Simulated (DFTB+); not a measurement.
# C2H6BN (SMILES [BH3-]C#[N+]C), step by step

We compute energy and gradient (GFN1-xTB), then energy and gradient, then energy and forces, then energy and forces, then energy and gradient, then energy and forces of C2H6BN. The setting varied is the mixer damping. 

The results are computed with DFTB+ 25.1.

2 further runs of the same task are left out: 2 set aside as unsound or not needed.

## Step 1: Starting point

C2H6BN has 10 atoms, charge 0, and is taken as a singlet. SMILES: `[BH3-]C#[N+]C`. The coordinates come from a GFN2-xTB relaxation.

Bond lengths: B1–C2 1.507 Å, C2–N3 1.166 Å, N3–C4 1.393 Å, B1–H5 1.193 Å, B1–H6 1.193 Å, B1–H7 1.193 Å, C4–H8 1.092 Å, C4–H9 1.092 Å, C4–H10 1.092 Å. Some angles: B1–C2–N3 179.7°, C2–N3–C4 179.6°, C2–B1–H5 106.0°, C2–B1–H6 106.3°, C2–B1–H7 106.3°, N3–C4–H8 109.6°, N3–C4–H9 109.6°, N3–C4–H10 109.6°, H5–B1–H6 112.5°, H5–B1–H7 112.6°.

## Step 2: Energy and gradient at GFN1-xTB (run 1)

input.xyz reads:

```xyz
10

B     -1.072780     1.180800    -1.293730
C     -0.283340     0.320470    -0.341760
N      0.327180    -0.349360     0.391650
C      1.050220    -1.156210     1.266500
H     -1.682220     0.427900    -1.989340
H     -1.785570     1.858750    -0.619240
H     -0.275000     1.823690    -1.904190
H      1.455470    -2.013380     0.724350
H      1.871370    -0.582090     1.700840
H      0.394670    -1.510580     2.064920
```

dftb_in.hsd reads:

```
# GFN1-XTB energy and gradient
Geometry = xyzFormat {
  <<< "input.xyz"
}

Hamiltonian = xTB {
  Method = "GFN1-xTB"
  MaxSCCIterations = 100
  Mixer = Broyden {
    MixingParameter = 0.02
  }
}

Analysis {
  PrintForces = Yes
}

Options {
  WriteResultsTag = Yes
}

ParserOptions {
  ParserVersion = 14
}
```

On the command line:

```
$ dftb+ > output.log
```

Log:

```text
|  DFTB+ development version (commit: a23bfb2)

Reading input file 'dftb_in.hsd'
Parser version: 14

--------------------------------------------------------------------------------

Processed input in HSD format written to 'dftb_pin.hsd'

Starting initialization...
--------------------------------------------------------------------------------
OpenMP threads:              1
Chosen random seed:          10005329
Current stacksize:           unlimited
Mode:                        Static calculation
Self consistent charges:     Yes
SCC-tolerance:                 0.100000E-04
Max. scc iterations:                    100
Shell resolved Hubbard:      Yes
Spin polarisation:           No
Nr. of up electrons:            11.000000
Nr. of down electrons:          11.000000
Periodic boundaries:         No
Electronic solver:           Relatively robust
Mixer:                       Broyden mixer
Mixing parameter:                  0.020000
Nr. of chrg. vec. in memory:            100
Max. SCC-cycles:                        100
tblite library version:      0.3.0
-> parametrization:          GFN1-xTB
-> repulsion:                Yes
-> dispersion:               Yes
-> halogen bonding:          Yes
-> electrostatics:           Yes
   -> isotropic:             Yes
   -> anisotropic:           No
   -> third-order:           Yes
Electronic temperature:              0.950045E-03 H      0.258520E-01 eV
Initial charges:             Set automatically (system chrg:   0.000E+00)
Included shells:             B:  s, p
                             C:  s, p
                             N:  s, p
                             H:  s, s2
Extra options:
                             Mulliken analysis
                             Force calculation
Force type                   original

--------------------------------------------------------------------------------

***  Geometry step: 0

 iSCC Total electronic   Diff electronic      SCC error
    1   -0.12132857E+02    0.00000000E+00    0.13736756E+01
    2   -0.12136249E+02   -0.12132857E+02    0.13424377E+01
    3   -0.12101345E+02   -0.33912190E-02    0.92405399E+00
    4   -0.12022308E+02    0.34903757E-01    0.12531511E+01
    5   -0.12166059E+02    0.79036781E-01    0.15694975E+00
    6   -0.12168728E+02   -0.14375094E+00    0.12171855E+00
    7   -0.12168528E+02   -0.26693900E-02    0.17872355E+00
    8   -0.12172392E+02    0.20032365E-03    0.81303356E-01
    9   -0.12172794E+02   -0.38635938E-02    0.53690958E-01
   10   -0.12173199E+02   -0.40240687E-03    0.11758213E-01
   11   -0.12173187E+02   -0.40450709E-03    0.15162318E-01
   12   -0.12173213E+02    0.11810451E-04    0.69308978E-02
   13   -0.12173213E+02   -0.26544136E-04    0.67387897E-02
   14   -0.12173215E+02    0.77757293E-06    0.46340281E-02
   15   -0.12173218E+02   -0.29063479E-05    0.14274313E-02
   16   -0.12173218E+02   -0.24972875E-05    0.13678527E-02
   17   -0.12173218E+02   -0.18097284E-07    0.34513410E-05

Total Energy:                      -11.9675372445 H         -325.6533 eV
Extrapolated to 0K:                -11.9675372445 H         -325.6533 eV
Total Mermin free energy:          -11.9675372445 H         -325.6533 eV
Force related energy:              -11.9675372445 H         -325.6533 eV

--------------------------------------------------------------------------------
--------------------------------------------------------------------------------
SCC                                    +       0.01 ( 71.8%)       0.02 ( 78.3%)
--------------------------------------------------------------------------------
Missing                                +       0.01 ( 28.2%)       0.01 ( 21.7%)
Total                                  =       0.02 (100.0%)       0.02 (100.0%)
--------------------------------------------------------------------------------
```

detailed.out:

```text
Fermi distribution function

Calculation with static geometry

********************************************************************************
 iSCC Total electronic   Diff electronic      SCC error
   17   -0.12173218E+02   -0.18097284E-07    0.34513410E-05
********************************************************************************

 Total charge:    -0.00000000

 Atomic gross charges (e)
 Atom           Charge
    1      -0.13360434
    2       0.23631537
    3      -0.19116547
    4       0.08816509
    5      -0.05849610
    6      -0.05884165
    7      -0.05875702
    8       0.05882325
    9       0.05874178
   10       0.05881909

Nr. of electrons (up):     22.00000000
Atom populations (up)
 Atom       Population
    1       3.13360434
    2       3.76368463
    3       5.19116547
    4       3.91183491
    5       1.05849610
    6       1.05884165
    7       1.05875702
    8       0.94117675
    9       0.94125822
   10       0.94118091

l-shell populations (up)
 Atom Sh.   l       Population
[... 53 lines left out ...]
Band energy:                       -12.4375995007 H         -338.4443 eV
[... 5 lines left out ...]
Energy H0:                         -12.1927674597 H         -331.7821 eV
Energy SCC:                          0.0195493004 H            0.5320 eV
Total Electronic energy:           -12.1732181593 H         -331.2501 eV
Repulsive energy:                    0.2080250242 H            5.6606 eV
Halogen correction energy:           0.0000000000 H            0.0000 eV
Total energy:                      -11.9675372445 H         -325.6533 eV
Extrapolated to 0:                 -11.9675372445 H         -325.6533 eV
Total Mermin free energy:          -11.9675372445 H         -325.6533 eV
Force related energy:              -11.9675372445 H         -325.6533 eV

Non-constrained calculation

SCC converged

Total Forces
    1      0.001114122141     -0.001007148938      0.001431482801
    2      0.000958677991     -0.001007831752      0.001026916124
    3     -0.006611826583      0.007225104451     -0.007883990306
[... 6 lines of this table left out ...]
   10     -0.000071549344     -0.000477851321      0.000759784965

Maximal derivative component:        0.803116E-02 au

Dipole moment:    1.21242240   -1.33579078    1.46316231 au
Dipole moment:    3.08167060   -3.39524177    3.71898794 Debye
```

Wall time 0.08 s (1 thread of Intel Xeon at 2.70GHz, shared host).

## Step 3: Energy and forces at GFN1-xTB (run 2)

geo.xyz reads:

```xyz
10

B     -1.072780     1.180800    -1.293730
C     -0.283340     0.320470    -0.341760
N      0.327180    -0.349360     0.391650
C      1.050220    -1.156210     1.266500
H     -1.682220     0.427900    -1.989340
H     -1.785570     1.858750    -0.619240
H     -0.275000     1.823690    -1.904190
H      1.455470    -2.013380     0.724350
H      1.871370    -0.582090     1.700840
H      0.394670    -1.510580     2.064920
```

dftb_in.hsd reads:

```
Geometry = xyzFormat {
  <<< "geo.xyz"
}
Hamiltonian = xTB {
  Method = "GFN1-xTB"
  Charge = 0
  MaxSCCIterations = 100
  Mixer = Broyden {
    MixingParameter = 0.05
  }
}
Analysis {
  PrintForces = Yes
}
Options {
  WriteResultsTag = Yes
}
ParserOptions {
  ParserVersion = 14
}
```

On the command line:

```
$ dftb+ > output.log
```

Log:

```text
|  DFTB+ development version (commit: a23bfb2)

Reading input file 'dftb_in.hsd'
Parser version: 14

--------------------------------------------------------------------------------

Processed input in HSD format written to 'dftb_pin.hsd'

Starting initialization...
--------------------------------------------------------------------------------
OpenMP threads:              1
Chosen random seed:          10005420
Current stacksize:           unlimited
Mode:                        Static calculation
Self consistent charges:     Yes
SCC-tolerance:                 0.100000E-04
Max. scc iterations:                    100
Shell resolved Hubbard:      Yes
Spin polarisation:           No
Nr. of up electrons:            11.000000
Nr. of down electrons:          11.000000
Periodic boundaries:         No
Electronic solver:           Relatively robust
Mixer:                       Broyden mixer
Mixing parameter:                  0.050000
Nr. of chrg. vec. in memory:            100
Max. SCC-cycles:                        100
tblite library version:      0.3.0
-> parametrization:          GFN1-xTB
-> repulsion:                Yes
-> dispersion:               Yes
-> halogen bonding:          Yes
-> electrostatics:           Yes
   -> isotropic:             Yes
   -> anisotropic:           No
   -> third-order:           Yes
Electronic temperature:              0.950045E-03 H      0.258520E-01 eV
[... 1 set-up line as earlier in the session ...]
Included shells:             B:  s, p
                             C:  s, p
                             N:  s, p
                             H:  s, s2
Extra options:
                             Mulliken analysis
                             Force calculation
Force type                   original

--------------------------------------------------------------------------------

***  Geometry step: 0

 iSCC Total electronic   Diff electronic      SCC error
    1   -0.12132857E+02    0.00000000E+00    0.13736756E+01
    2   -0.12141114E+02   -0.12132857E+02    0.12955150E+01
    3   -0.12113481E+02   -0.82569604E-02    0.84608830E+00
    4   -0.11970169E+02    0.27633528E-01    0.15153234E+01
    5   -0.12168481E+02    0.14331207E+00    0.11594526E+00
    6   -0.12170507E+02   -0.19831240E+00    0.10991476E+00
    7   -0.12172836E+02   -0.20259704E-02    0.55757492E-01
    8   -0.12172731E+02   -0.23287307E-02    0.62588130E-01
    9   -0.12173185E+02    0.10487535E-03    0.12631850E-01
   10   -0.12173210E+02   -0.45388543E-03    0.76714049E-02
   11   -0.12173214E+02   -0.25226584E-04    0.53062073E-02
   12   -0.12173216E+02   -0.43681827E-05    0.48262507E-02
   13   -0.12173217E+02   -0.11538312E-05    0.34566802E-02
   14   -0.12173218E+02   -0.11688655E-05    0.92607682E-03
   15   -0.12173218E+02   -0.12842978E-05    0.81948242E-03
   16   -0.12173218E+02   -0.19722176E-07    0.56845929E-05

Total Energy:                      -11.9675372445 H         -325.6533 eV
Extrapolated to 0K:                -11.9675372445 H         -325.6533 eV
Total Mermin free energy:          -11.9675372445 H         -325.6533 eV
Force related energy:              -11.9675372445 H         -325.6533 eV

--------------------------------------------------------------------------------
--------------------------------------------------------------------------------
SCC                                    +       0.01 ( 73.1%)       0.02 ( 81.8%)
--------------------------------------------------------------------------------
Missing                                +       0.00 ( 26.9%)       0.00 ( 18.2%)
Total                                  =       0.01 (100.0%)       0.02 (100.0%)
--------------------------------------------------------------------------------
```

detailed.out:

```text
Fermi distribution function

Calculation with static geometry

********************************************************************************
 iSCC Total electronic   Diff electronic      SCC error
   16   -0.12173218E+02   -0.19722176E-07    0.56845929E-05
********************************************************************************

 Total charge:     0.00000000

 Atomic gross charges (e)
 Atom           Charge
    1      -0.13360478
    2       0.23631726
    3      -0.19116622
    4       0.08816493
    5      -0.05849638
    6      -0.05884179
    7      -0.05875717
    8       0.05882325
    9       0.05874180
   10       0.05881910

Nr. of electrons (up):     22.00000000
Atom populations (up)
 Atom       Population
    1       3.13360478
    2       3.76368274
    3       5.19116622
    4       3.91183507
    5       1.05849638
    6       1.05884179
    7       1.05875717
    8       0.94117675
    9       0.94125820
   10       0.94118090

l-shell populations (up)
 Atom Sh.   l       Population
[... 53 lines left out ...]
Band energy:                       -12.4375985847 H         -338.4443 eV
[... 5 lines left out ...]
Energy H0:                         -12.1927675525 H         -331.7821 eV
Energy SCC:                          0.0195493932 H            0.5320 eV
Total Electronic energy:           -12.1732181593 H         -331.2501 eV
Repulsive energy:                    0.2080250242 H            5.6606 eV
Halogen correction energy:           0.0000000000 H            0.0000 eV
Total energy:                      -11.9675372445 H         -325.6533 eV
Extrapolated to 0:                 -11.9675372445 H         -325.6533 eV
Total Mermin free energy:          -11.9675372445 H         -325.6533 eV
Force related energy:              -11.9675372445 H         -325.6533 eV

Non-constrained calculation

SCC converged

Total Forces
    1      0.001114229779     -0.001007243455      0.001431612192
    2      0.000958818595     -0.001007989621      0.001027084515
    3     -0.006612073700      0.007225376885     -0.007884287432
[... 6 lines of this table left out ...]
   10     -0.000071549524     -0.000477855338      0.000759790766

Maximal derivative component:        0.803117E-02 au

Dipole moment:    1.21242286   -1.33579099    1.46316286 au
Dipole moment:    3.08167178   -3.39524231    3.71898934 Debye
```

It took 0.06 s on 1 thread of Intel Xeon at 2.70GHz, shared host.

Runs 3 to 5 aren't shown in full; the table further down has their settings and results.

## Step 4: Energy and gradient at GFN1-xTB (run 6)

input.xyz is that of step 2.

dftb_in.hsd: that of step 3 with these lines changed.

```diff
@@ -1,3 +1,3 @@
 Geometry = xyzFormat {
-  <<< "geo.xyz"
+  <<< "input.xyz"
 }
@@ -8,3 +8,3 @@
   Mixer = Broyden {
-    MixingParameter = 0.05
+    MixingParameter = 0.7
   }
```

On the command line:

```
$ dftb+ > dftb.out
```

Log:

```text
|  DFTB+ development version (commit: a23bfb2)

Reading input file 'dftb_in.hsd'
Parser version: 14

--------------------------------------------------------------------------------

Processed input in HSD format written to 'dftb_pin.hsd'

Starting initialization...
--------------------------------------------------------------------------------
OpenMP threads:              1
Chosen random seed:          10005734
Current stacksize:           unlimited
Mode:                        Static calculation
Self consistent charges:     Yes
SCC-tolerance:                 0.100000E-04
Max. scc iterations:                    100
Shell resolved Hubbard:      Yes
Spin polarisation:           No
Nr. of up electrons:            11.000000
Nr. of down electrons:          11.000000
Periodic boundaries:         No
Electronic solver:           Relatively robust
Mixer:                       Broyden mixer
Mixing parameter:                  0.700000
Nr. of chrg. vec. in memory:            100
Max. SCC-cycles:                        100
tblite library version:      0.3.0
-> parametrization:          GFN1-xTB
-> repulsion:                Yes
-> dispersion:               Yes
-> halogen bonding:          Yes
-> electrostatics:           Yes
   -> isotropic:             Yes
   -> anisotropic:           No
   -> third-order:           Yes
Electronic temperature:              0.950045E-03 H      0.258520E-01 eV
[... 1 set-up line as earlier in the session ...]
Included shells:             B:  s, p
                             C:  s, p
                             N:  s, p
                             H:  s, s2
Extra options:
                             Mulliken analysis
                             Force calculation
Force type                   original

--------------------------------------------------------------------------------

***  Geometry step: 0

 iSCC Total electronic   Diff electronic      SCC error
    1   -0.12132857E+02    0.00000000E+00    0.13736756E+01
    2   -0.12130894E+02   -0.12132857E+02    0.82271600E+00
    3   -0.12074531E+02    0.19631728E-02    0.80937024E+00
    4   -0.12171571E+02    0.56363391E-01    0.63668148E-01
    5   -0.12173029E+02   -0.97040585E-01    0.40314648E-01
    6   -0.12173193E+02   -0.14576942E-02    0.15824260E-01
    7   -0.12173218E+02   -0.16408893E-03    0.10147416E-02
    8   -0.12173218E+02   -0.24695382E-04    0.68337479E-03
    9   -0.12173218E+02   -0.22062175E-06    0.15623128E-03
   10   -0.12173218E+02   -0.50499676E-07    0.65950163E-05

Total Energy:                      -11.9675372445 H         -325.6533 eV
Extrapolated to 0K:                -11.9675372445 H         -325.6533 eV
Total Mermin free energy:          -11.9675372445 H         -325.6533 eV
Force related energy:              -11.9675372445 H         -325.6533 eV

--------------------------------------------------------------------------------
--------------------------------------------------------------------------------
SCC                                    +       0.01 ( 58.1%)       0.01 ( 68.7%)
--------------------------------------------------------------------------------
Missing                                +       0.00 ( 41.9%)       0.01 ( 31.3%)
Total                                  =       0.01 (100.0%)       0.02 (100.0%)
--------------------------------------------------------------------------------
```

detailed.out:

```text
Fermi distribution function

Calculation with static geometry

********************************************************************************
 iSCC Total electronic   Diff electronic      SCC error
   10   -0.12173218E+02   -0.50499676E-07    0.65950163E-05
********************************************************************************

 Total charge:    -0.00000000

 Atomic gross charges (e)
 Atom           Charge
    1      -0.13360340
    2       0.23630741
    3      -0.19116100
    4       0.08816568
    5      -0.05849582
    6      -0.05884100
    7      -0.05875638
    8       0.05882337
    9       0.05874193
   10       0.05881921

Nr. of electrons (up):     22.00000000
Atom populations (up)
 Atom       Population
    1       3.13360340
    2       3.76369259
    3       5.19116100
    4       3.91183432
    5       1.05849582
    6       1.05884100
    7       1.05875638
    8       0.94117663
    9       0.94125807
   10       0.94118079

l-shell populations (up)
 Atom Sh.   l       Population
[... 53 lines left out ...]
Band energy:                       -12.4376028631 H         -338.4444 eV
[... 5 lines left out ...]
Energy H0:                         -12.1927671670 H         -331.7821 eV
Energy SCC:                          0.0195490078 H            0.5320 eV
Total Electronic energy:           -12.1732181593 H         -331.2501 eV
Repulsive energy:                    0.2080250242 H            5.6606 eV
Halogen correction energy:           0.0000000000 H            0.0000 eV
Total energy:                      -11.9675372445 H         -325.6533 eV
Extrapolated to 0:                 -11.9675372445 H         -325.6533 eV
Total Mermin free energy:          -11.9675372445 H         -325.6533 eV
Force related energy:              -11.9675372445 H         -325.6533 eV

Non-constrained calculation

SCC converged

Total Forces
    1      0.001113706595     -0.001006633771      0.001430979499
    2      0.000958494729     -0.001007635027      0.001026698996
    3     -0.006610973713      0.007224167042     -0.007882964574
[... 6 lines of this table left out ...]
   10     -0.000071452222     -0.000477770765      0.000759625219

Maximal derivative component:        0.803110E-02 au

Dipole moment:    1.21242610   -1.33579413    1.46316671 au
Dipole moment:    3.08168000   -3.39525029    3.71899912 Debye
```

Run time: 0.06 s. Hardware: 1 thread of Intel Xeon at 2.70GHz, shared host.

## Step 5: All runs side by side

```csv
run,mixer damping,energy (Eh),dipole moment (D),HOMO energy (eV),LUMO energy (eV),wall time
1,0.02,-11.967537,5.90,-11.37,-6.79,0.08 s
2,0.05,-11.967537,5.90,-11.37,-6.79,0.06 s
3,0.1,-11.967537,5.90,-11.37,-6.79,0.08 s
4,0.2,-11.967537,5.90,-11.37,-6.79,0.06 s
5,0.4,-11.967537,5.90,-11.37,-6.79,0.06 s
6,0.7,-11.967537,5.90,-11.37,-6.79,0.06 s
```

## Step 6: Summary of results

| quantity | value |
| --- | --- |
| run 6, GFN1-xTB: total energy | -11.96754 Eh |
| run 6, GFN1-xTB: dipole moment | 5.90 D |
| run 6, GFN1-xTB: HOMO energy | -11.37 eV |
| run 6, GFN1-xTB: LUMO energy | -6.79 eV |
| run 6, GFN1-xTB: HOMO–LUMO gap | 4.58 eV |
| run 6, GFN1-xTB: largest force on an atom | 0.659 eV/Å |

In words: All runs together took 0.4 s, the longest 0.08 s.
